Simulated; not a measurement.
**Ca6As2Br6, 14 atoms: how the time falls with more hardware**

Aim: measure how long a single point at PBE takes on Ca6As2Br6, and how the time changes with the share of the machine.

Program: an electronic-structure code (single point, PBE, plane waves PAW). Host: Intel Xeon 6975P-C (Granite Rapids), 96 cores, 190 hardware threads, 362 GiB; it was booked for these runs alone, one at a time. Each run is timed once from launch to exit, start-up included.

## (1) The job

The cell holds 14 atoms in 418 Å³, 2×1×1 copies of a database cell.

## (2) First run

input.yaml reads:

```yaml
crystal:
  lattice:
    - [11.864944, 0.000000, 0.000000]
    - [0.000000, 5.932472, 0.000000]
    - [0.000000, 0.000000, 5.932472]
  atoms:
    - { symbol: Ca, position: [0.250000, 0.000000, 0.000000] }
    - { symbol: Ca, position: [0.000000, 0.500000, 0.000000] }
    - { symbol: Ca, position: [0.000000, 0.000000, 0.500000] }
    - { symbol: As, position: [0.000000, 0.000000, 0.000000] }
    - { symbol: Br, position: [0.000000, 0.500000, 0.500000] }
    - { symbol: Br, position: [0.250000, 0.000000, 0.500000] }
    - { symbol: Br, position: [0.250000, 0.500000, 0.000000] }
    - { symbol: Ca, position: [0.750000, 0.000000, 0.000000] }
    - { symbol: Ca, position: [0.500000, 0.500000, 0.000000] }
    - { symbol: Ca, position: [0.500000, 0.000000, 0.500000] }
    - { symbol: As, position: [0.500000, 0.000000, 0.000000] }
    - { symbol: Br, position: [0.500000, 0.500000, 0.500000] }
    - { symbol: Br, position: [0.750000, 0.000000, 0.500000] }
    - { symbol: Br, position: [0.750000, 0.500000, 0.000000] }
kpoints:
  mp_grid: { grid: [2, 4, 4] }
basis: { ecutwfc: 450 }
hamiltonian:
  xc: pbe
magnetization: { noncollinear: true, spin_orbit: true }
scf:
  occupations: { method: fixed }
output: { forces: true }
```

The run is started by

```bash
dft run input.yaml --backend cpu --events-out ev --progress --plain --runs-dir out
```

## (3) On 4 threads

input.yaml is that of step 2.

(Steps that only read results are left out.)

**Question.** How long do these runs take on this host, and what pays? Wanted: reference; fastest over threads; speed-up from 4 to 96 threads.

**Answer**, as computed:

| quantity | value |
| --- | --- |
| reference | 3.4 s on 96 threads |
| fastest over threads | 3.4 s on 96 |
| speed-up from 4 to 96 threads | 9.8 (41 % efficient) |

**Reading.** Going from 4 to 96 threads cuts the time by a factor of 9.8, 41 % of the ideal. In the reference run the eigensolver takes 63 % of the time. The figures hold for this build, input and host.
